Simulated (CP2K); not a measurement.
**GFN2-xTB run of C4H2Mg (Mg(CCH)2)**

What is the vertical ionisation energy of C4H2Mg (Mg(CCH)2) at GFN2-xTB? 

Program for the calculation: CP2K 2026.2.

3 further runs of the same task are left out: 1 that didn't finish, 2 set aside as unsound or not needed.

## (1) The structure to begin with

The species is C4H2Mg (7 atoms), meant as a singlet with charge 0. As SMILES, `C#[C][Mg][C]#C`. Geometry: a GFN2-xTB relaxation, a rough one for these elements and not checked as a minimum.

Bond lengths: Mg1–C2 2.043 Å, C2–C3 1.204 Å, Mg1–C5 2.042 Å, C5–C6 1.204 Å, C3–H4 1.059 Å, C6–H7 1.059 Å. Angles: Mg1–C2–C3 179.7°, C2–Mg1–C5 179.4°, Mg1–C5–C6 179.7°, C2–C3–H4 179.9°, C5–C6–H7 179.8°.

## (2) Energy and forces at GFN2-xTB

calc.inp

```
&GLOBAL
    PROJECT calc
    RUN_TYPE ENERGY_FORCE
    PRINT_LEVEL MEDIUM
&END GLOBAL

&FORCE_EVAL
    METHOD QUICKSTEP
    &DFT
        &QS
            METHOD XTB
            EPS_DEFAULT 1.0E-10
            &XTB
                GFN_TYPE TBLITE
                &TBLITE
                    METHOD GFN2
                &END TBLITE
                CHECK_ATOMIC_CHARGES F
            &END XTB
        &END QS
        &POISSON
            PERIODIC NONE
            POISSON_SOLVER ANALYTIC
        &END POISSON
        &SCF
            SCF_GUESS ATOMIC
            EPS_SCF 1.0E-06
            MAX_SCF 150
            ADDED_MOS 2
            &DIAGONALIZATION
                ALGORITHM STANDARD
            &END DIAGONALIZATION
            &MIXING
                METHOD DIRECT_P_MIXING
                ALPHA 0.4
            &END MIXING
            &SMEAR ON
                METHOD FERMI_DIRAC
                ELECTRONIC_TEMPERATURE [K] 300
            &END SMEAR
        &END SCF
        &PRINT
            &MOMENTS
                PERIODIC F
                REFERENCE COM
                MAX_MOMENT 1
            &END MOMENTS
            &MO ON
                ENERGIES T
                OCCUPATION_NUMBERS T
                NDIGITS 6
                &EACH
                    QS_SCF 0
                &END EACH
                ADD_LAST NUMERIC
            &END MO
            &HIRSHFELD OFF
            &END HIRSHFELD
        &END PRINT
    &END DFT
    &SUBSYS
        &CELL
            ABC 8 8 16.6
            PERIODIC NONE
        &END CELL
        &COORD
            Mg     0.007180     0.014810    -0.000090
            C      0.004370    -0.004050     2.042580
            C     -0.002380    -0.018010     3.246910
            H     -0.008600    -0.028840     4.305490
            C      0.000420     0.014870    -2.042440
            C      0.000920     0.011920    -3.246860
            H     -0.001900     0.009300    -4.305600
        &END COORD
        &TOPOLOGY
            &CENTER_COORDINATES
            &END CENTER_COORDINATES
        &END TOPOLOGY
    &END SUBSYS
    &PRINT
        &FORCES ON
        &END FORCES
    &END PRINT
&END FORCE_EVAL
```

Launch:

```sh
$ OMP_NUM_THREADS=1 cp2k.psmp -i calc.inp > calc.out 2>&1
```

Log:

```text
CP2K| version string:                                       CP2K version 2026.2
[...]
 GLOBAL| Method name                                                        CP2K
[...]
 GLOBAL| Run type                                                   ENERGY_FORCE
[...]
                             - Atoms:                                          7
[...]
                             - Spherical basis functions:                     27
[...]
 Number of electrons:                                                         20
[...]
  *** SCF run converged in    22 steps ***
[...]
  Fermi energy:                                                -0.28152062356879
[...]
 TB_DIPOLE| Moment [Debye]          0.00902390       0.01966574      -0.00101369
 TB_DIPOLE| Derivative [a.u.]       0.00000000       0.00000000       0.00000000
[...]
 ENERGY| Total FORCE_EVAL ( QS ) energy [hartree]             -9.925709290059459
 FORCES| Atomic forces [hartree/bohr]
 FORCES|   Atom     x               y               z               |f|
 FORCES|      1  7.69455654E-06 -8.54048320E-06  6.33380288E-05   6.43727578E-05
 FORCES|      2 -4.80398367E-06 -9.81992021E-06 -9.57432976E-05   9.63653887E-05
 FORCES|      3 -5.18524409E-05  3.81226193E-05  4.02390115E-05   7.59024886E-05
 FORCES|      4  4.30294589E-05 -2.00978840E-05 -4.16776472E-05   6.31861183E-05
 FORCES|      5  5.09515444E-05  4.09003559E-06  4.36759522E-05   6.72337495E-05
 FORCES|      6 -9.14758196E-05 -2.16728025E-05 -1.15856285E-04   1.49198575E-04
 FORCES|      7  4.64566844E-05  1.79184349E-05  1.06024237E-04   1.17134251E-04
 FORCES| Sum     9.48676901E-19 -3.30681663E-18  2.47455593E-16
 FORCES| Total atomic force                                       2.47479506E-16
[...]
```

Run time: 0.28 s. Hardware: 1 thread of Arm Neoverse V1, shared host.

## (3) The doublet cation

run.inp

```
&GLOBAL
   PROJECT_NAME run
   RUN_TYPE ENERGY_FORCE
   PRINT_LEVEL MEDIUM
&END
&FORCE_EVAL
   METHOD QUICKSTEP
   &DFT
      CHARGE 1
      MULTIPLICITY 2
      UKS T
      &QS
         METHOD XTB
         EPS_DEFAULT 1.0E-10
         &XTB
            GFN_TYPE TBLITE
            &TBLITE
               METHOD GFN2
            &END
            CHECK_ATOMIC_CHARGES F
         &END
      &END
      &POISSON
         PERIODIC NONE
         POISSON_SOLVER ANALYTIC
      &END
      &SCF
         SCF_GUESS ATOMIC
         EPS_SCF 1.0E-06
         MAX_SCF 150
         ADDED_MOS 2
         &DIAGONALIZATION
            ALGORITHM STANDARD
         &END
         &MIXING
            METHOD DIRECT_P_MIXING
            ALPHA 0.4
         &END
      &END
      &PRINT
         &MOMENTS
            PERIODIC F
            REFERENCE COM
            MAX_MOMENT 1
         &END
         &MO ON
            ENERGIES T
            OCCUPATION_NUMBERS T
            NDIGITS 6
            &EACH
               QS_SCF 0
            &END
            ADD_LAST NUMERIC
         &END
         &HIRSHFELD OFF
         &END
      &END
   &END
   # atoms, cell and kinds
   &SUBSYS
      # box in angstrom
      &CELL
         ABC 8 8 16.6
         PERIODIC NONE
      &END
      &COORD
         Mg     0.007180     0.014810    -0.000090
         C      0.004370    -0.004050     2.042580
         C     -0.002380    -0.018010     3.246910
         H     -0.008600    -0.028840     4.305490
         C      0.000420     0.014870    -2.042440
         C      0.000920     0.011920    -3.246860
         H     -0.001900     0.009300    -4.305600
      &END
      &TOPOLOGY
         &CENTER_COORDINATES
         &END
      &END
   &END
   &PRINT
      &FORCES ON
      &END
   &END
&END
```

Launch:

```sh
$ OMP_NUM_THREADS=1 cp2k.psmp -i run.inp -o run.out
```

Log:

```text
CP2K| version string:                                       CP2K version 2026.2
[...]
 GLOBAL| Method name                                                        CP2K
[...]
 GLOBAL| Run type                                                   ENERGY_FORCE
[...]
                             - Atoms:                                          7
[...]
                             - Spherical basis functions:                     27
[...]
 Number of electrons:                                                         10
[...]
  *** SCF run converged in    27 steps ***
[...]
  Fermi energy:                                                -0.61764470562555
[...]
 TB_DIPOLE| Moment [Debye]         -0.00467450      -0.00609049      -0.00013983
 TB_DIPOLE| Derivative [a.u.]       0.00000000       0.00000000       0.00000000
[...]
 ENERGY| Total FORCE_EVAL ( QS ) energy [hartree]             -9.432996921302468
 FORCES| Atomic forces [hartree/bohr]
 FORCES|   Atom     x               y               z               |f|
 FORCES|      1  7.31328051E-06  2.79934064E-05  5.10976594E-05   5.87204025E-05
 FORCES|      2 -9.72771770E-05 -1.73174927E-04  1.28879699E-02   1.28895004E-02
 FORCES|      3  5.32949486E-05  1.76008314E-04 -1.64458896E-02   1.64469178E-02
 FORCES|      4  2.49898240E-05 -1.45313907E-05  3.72679862E-03   3.72691073E-03
 FORCES|      5  5.16982968E-05 -5.00662773E-05 -1.29230791E-02   1.29232795E-02
 FORCES|      6 -6.45036221E-05 -5.59783484E-06  1.63649238E-02   1.63650519E-02
 FORCES|      7  2.44844491E-05  3.93687103E-05 -3.66182124E-03   3.66211472E-03
 FORCES| Sum     1.89057754E-18  1.96511644E-19  3.69496100E-16
 FORCES| Total atomic force                                       3.69500989E-16
[...]
```

It took 0.32 s on 1 thread of Arm Neoverse V1, shared host.

## (4) Summary of results

At GFN2-xTB:

| quantity | value |
| --- | --- |
| singlet C4H2Mg: total energy | -9.92571 Eh |
| singlet C4H2Mg: dipole moment (from atomic charges alone) | 0.02 D |
| singlet C4H2Mg: HOMO energy | -10.21 eV |
| singlet C4H2Mg: LUMO energy | -6.76 eV |
| singlet C4H2Mg: HOMO–LUMO gap | 3.44 eV |
| singlet C4H2Mg: largest force on an atom | 0.008 eV/Å |
| doublet cation: total energy | -9.43300 Eh |
| doublet cation: HOMO energy (highest over α and β) | -17.01 eV |
| doublet cation: LUMO energy (lowest over α and β) | -16.63 eV |
| doublet cation: largest force on an atom | 0.846 eV/Å |
| vertical ionisation energy (to the doublet cation) | 13.407 eV |

In words: The vertical ionisation energy comes to 13.41 eV (1294 kJ/mol). No empirical shift is applied, and without it xTB methods put this difference several eV too high.
